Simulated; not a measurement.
Debugging the interaction energy of a dimer with the counterpoise correction of CH₃BrSi, SMILES C[Si]Br (the Python package of the program (0.2.0)).

`dimer_ch3brsi.py`
```python
"""Interaction energy of two CH3BrSi molecules, with the counterpoise correction."""

import dft as az

FIRST = [
    ("C", (-0.4176, 0.3582, -0.1975)),
    ("Si", (0.0775, -0.7394, 1.1318)),
    ("Br", (2.0226, -1.5858, 0.5805)),
    ("H", (0.3168, 1.2361, -0.3529)),
    ("H", (-1.4387, 0.8366, 0.0048)),
    ("H", (-0.5605, -0.1055, -1.1667)),
]
SECOND = [
    ("C", (-0.4035, -4.0186, -4.4712)),
    ("Si", (0.9325, -3.1759, -3.6216)),
    ("Br", (0.0877, -2.2977, -1.7998)),
    ("H", (-0.8631, -4.8756, -3.8479)),
    ("H", (-0.049, -4.4984, -5.4493)),
    ("H", (-1.2263, -3.3933, -4.7981)),
]

def energy(atoms, ghosts=()):
    molecule = az.Crystal.molecule()
    for symbol, xyz in atoms:
        molecule = molecule.atom(symbol, xyz)
    calc = (
        molecule.calculation()
        .basis(gaussian="def2-SVPD")
        .correlation("mp2")
        .stress()
    )
    deck = calc.input()
    if ghosts:
        deck = deck.set(az.key.basis.gaussian.ghost_atoms, [{"symbol": s, "position_ang": list(xyz)} for s, xyz in ghosts])
    return az.Session.from_dict(deck).plan().execute().report["free_energy_ev"]

# monomers in their own basis and in the basis of the dimer
both = energy(FIRST + SECOND)
alone = energy(FIRST) + energy(SECOND)
ghosted = energy(FIRST, SECOND) + energy(SECOND, FIRST)
print(f"dimer {both:.6f} eV")
print(f"interaction, uncorrected   {23.060548 * (both - alone):8.3f} kcal/mol")
print(f"interaction, counterpoise  {23.060548 * (both - ghosted):8.3f} kcal/mol")
print(f"basis-set superposition    {23.060548 * (alone - ghosted):8.3f} kcal/mol")
```

```console
$ python dimer_ch3brsi.py
Traceback (most recent call last):
  File "dimer_ch3brsi.py", line 38, in <module>
    both = energy(FIRST + SECOND)
  File "dimer_ch3brsi.py", line 35, in energy
    return az.Session.from_dict(deck).plan().execute().report["free_energy_ev"]
           ~~~~~~~~~~~~~~~~~~~~^^^^^^
dft.RefusalError: invalid value for `basis.gaussian`: such a run doesn't read output.stress; remove what it names
```

Why does it end like this?

The fault: a molecule has no stress. The correction:

```diff
--- before
+++ after
@@ -29,3 +29,2 @@
         .correlation("mp2")
-        .stress()
     )
```

The mended script runs so:

Output of `python dimer_ch3brsi.py`:
```text
dimer -157880.255879 eV
interaction, uncorrected      8.842 kcal/mol
interaction, counterpoise    13.018 kcal/mol
basis-set superposition       4.176 kcal/mol
```

Reading the output:
- Total energies depend on the basis set; only differences at equal settings carry meaning.
- The dimer is a generated trial pose of unrelaxed monomers, not a minimum, so the figure is no binding energy, and the basis set is small.
- Wall time of the script: 63 s on 1 thread of Arm Neoverse V1, with other jobs on the host, peak memory 0.88 GiB.
